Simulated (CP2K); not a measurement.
# InPH4O (SMILES O[PH][InH2]): GFN2-xTB

Aim: the vertical ionisation energy of InPH4O at GFN2-xTB, from 2 runs. 

The results are computed with CP2K 2026.2.

2 further runs of the same task are left out: 2 set aside as unsound or not needed. Runs told in other sessions of the task aren't counted.

## (1) The molecule

The species is InPH4O (7 atoms), meant as a singlet with charge 0. As SMILES, `O[PH][InH2]`. Geometry: relaxed at PBE0-D4/def2-TZVP. This is one conformer, not always the lowest.

Bond lengths: O1–P2 1.670 Å, P2–In3 2.503 Å, O1–H4 0.960 Å, P2–H5 1.430 Å, In3–H6 1.723 Å, In3–H7 1.728 Å. Angles: O1–P2–In3 100.9°, O1–P2–H5 100.1°, In3–P2–H5 92.3°, P2–O1–H4 109.0°, P2–In3–H6 120.5°, P2–In3–H7 117.4°, H6–In3–H7 122.0°.

## (2) The energy at GFN2-xTB

File gas.inp:

```
&GLOBAL
  PROJECT gas
  RUN_TYPE ENERGY
  PRINT_LEVEL MEDIUM
&END GLOBAL

&FORCE_EVAL
  METHOD Quickstep
  &DFT
    CHARGE 0
    MULTIPLICITY 1
    ! Quickstep
    &QS
      METHOD XTB
      EPS_DEFAULT 1.0E-10
      &XTB
        GFN_TYPE TBLITE
        &TBLITE
          METHOD GFN2
        &END TBLITE
        CHECK_ATOMIC_CHARGES F
      &END XTB
    &END QS
    &POISSON
      PERIODIC NONE
      POISSON_SOLVER ANALYTIC
    &END POISSON
    ! SCF settings
    &SCF
      SCF_GUESS ATOMIC
      EPS_SCF 1.0E-07
      MAX_SCF 150
      ADDED_MOS 2
      &DIAGONALIZATION
        ALGORITHM STANDARD
      &END DIAGONALIZATION
      &MIXING
        METHOD DIRECT_P_MIXING
        ALPHA 0.4
      &END MIXING
      &SMEAR ON
        METHOD FERMI_DIRAC
        ELECTRONIC_TEMPERATURE [K] 300
      &END SMEAR
    &END SCF
    ! extra output
    &PRINT
      &MOMENTS
        PERIODIC F
        REFERENCE COM
        MAX_MOMENT 1
      &END MOMENTS
      &MO ON
        ENERGIES T
        OCCUPATION_NUMBERS T
        NDIGITS 6
        &EACH
          QS_SCF 0
        &END EACH
        ADD_LAST NUMERIC
      &END MO
      &HIRSHFELD OFF
      &END HIRSHFELD
    &END PRINT
  &END DFT
  &SUBSYS
    &CELL
      ABC [angstrom] 13.5 11.3 10.5
      PERIODIC NONE
    &END CELL
    &COORD
      O     -1.844500     0.146900     0.079200
      P     -0.622800    -0.370000    -0.935500
      In     1.396900     0.365900     0.345900
      H     -2.634300     0.311800    -0.441900
      H     -0.483700    -1.722100    -0.492200
      H      1.278200     1.623200     1.518000
      H      2.910100    -0.355700    -0.073500
    &END COORD
    &TOPOLOGY
      &CENTER_COORDINATES
      &END CENTER_COORDINATES
    &END TOPOLOGY
  &END SUBSYS
&END FORCE_EVAL
```

The run is started by

```bash
$ OMP_NUM_THREADS=1 cp2k.psmp -i gas.inp -o gas.out
```

Standard output:

```text
CP2K| version string:                                       CP2K version 2026.2
[...]
 GLOBAL| Method name                                                        CP2K
[...]
 GLOBAL| Run type                                                         ENERGY
[...]
                             - Atoms:                                          7
[...]
                             - Spherical basis functions:                     26
[...]
 Number of electrons:                                                         18
[...]
  *** SCF run converged in    14 steps ***
[...]
  Fermi energy:                                                -0.27838794861348
[...]
 TB_DIPOLE| Moment [Debye]         -1.74647463      -0.56185802      -1.50500088
 TB_DIPOLE| Derivative [a.u.]       0.00000000       0.00000000       0.00000000
[...]
 ENERGY| Total FORCE_EVAL ( QS ) energy [hartree]             -9.828235733638493
[...]
```

Wall time 0.22 s (1 thread of Arm Neoverse V2, shared host).

## (3) The doublet cation at the same level

File qs.inp:

```
&global
  project_name qs
  run_type ENERGY
  print_level MEDIUM
&end global

&force_eval
  method Quickstep
  &dft
    charge 1
    multiplicity 2
    lsd T
    &qs
      method XTB
      eps_default 1.0E-10
      &xtb
        gfn_type TBLITE
        &tblite
          method GFN2
        &end tblite
        check_atomic_charges F
      &end xtb
    &end qs
    &poisson
      periodic NONE
      poisson_solver ANALYTIC
    &end poisson
    &scf
      scf_guess ATOMIC
      eps_scf 1.0E-07
      max_scf 150
      added_mos 2
      &diagonalization
        algorithm STANDARD
      &end diagonalization
      &mixing
        method DIRECT_P_MIXING
        alpha 0.4
      &end mixing
      &smear ON
        method FERMI_DIRAC
        electronic_temperature [K] 300
        fixed_magnetic_moment 1.0
      &end smear
    &end scf
    &print
      &moments
        periodic F
        reference COM
        max_moment 1
      &end moments
      &mo ON
        energies T
        occupation_numbers T
        ndigits 6
        &each
          qs_scf 0
        &end each
        add_last NUMERIC
      &end mo
      &hirshfeld OFF
      &end hirshfeld
    &end print
  &end dft
  &subsys
    &cell
      abc [angstrom] 13.5 11.3 10.5
      periodic NONE
    &end cell
    &coord
      O     -1.844500     0.146900     0.079200
      P     -0.622800    -0.370000    -0.935500
      In     1.396900     0.365900     0.345900
      H     -2.634300     0.311800    -0.441900
      H     -0.483700    -1.722100    -0.492200
      H      1.278200     1.623200     1.518000
      H      2.910100    -0.355700    -0.073500
    &end coord
    &topology
      &center_coordinates
      &end center_coordinates
    &end topology
  &end subsys
&end force_eval
```

The run is started by

```bash
$ OMP_NUM_THREADS=1 cp2k.psmp -i qs.inp -o qs.out
```

Standard output:

```text
CP2K| version string:                                       CP2K version 2026.2
[...]
 GLOBAL| Method name                                                        CP2K
[...]
 GLOBAL| Run type                                                         ENERGY
[...]
                             - Atoms:                                          7
[...]
                             - Spherical basis functions:                     26
[...]
 Number of electrons:                                                          9
[...]
  *** SCF run converged in    18 steps ***
[...]
  Fermi energy:                                                -0.52411506206477
[...]
 TB_DIPOLE| Moment [Debye]         -3.28075186      -1.58211478      -2.78879360
 TB_DIPOLE| Derivative [a.u.]       0.00000000       0.00000000       0.00000000
[...]
 ENERGY| Total FORCE_EVAL ( QS ) energy [hartree]             -9.361493944490727
[...]
```

Run time: 0.24 s. Hardware: 1 thread of Arm Neoverse V2, shared host.

## (4) Outcome

Level: GFN2-xTB.

```
                                                 quantity         value
                             singlet InPH4O: total energy   -9.82824 Eh
singlet InPH4O: dipole moment (from atomic charges alone)        2.37 D
                              singlet InPH4O: HOMO energy     -10.11 eV
                              singlet InPH4O: LUMO energy      -6.68 eV
                            singlet InPH4O: HOMO–LUMO gap       3.43 eV
                        singlet InPH4O: dispersion energy  -9.52 kJ/mol
                             doublet cation: total energy   -9.36149 Eh
       doublet cation: HOMO energy (highest over α and β)     -15.75 eV
        doublet cation: LUMO energy (lowest over α and β)     -15.33 eV
                        doublet cation: dispersion energy  -7.72 kJ/mol
       vertical ionisation energy (to the doublet cation)     12.701 eV
```

The vertical ionisation energy comes to 12.70 eV (1225 kJ/mol). xTB total energies overstate such differences by several eV unless an empirical shift is taken off; none is applied here. The dipole (singlet InPH4O) comes from point charges on the atoms alone, without atomic dipoles, so it is partial.
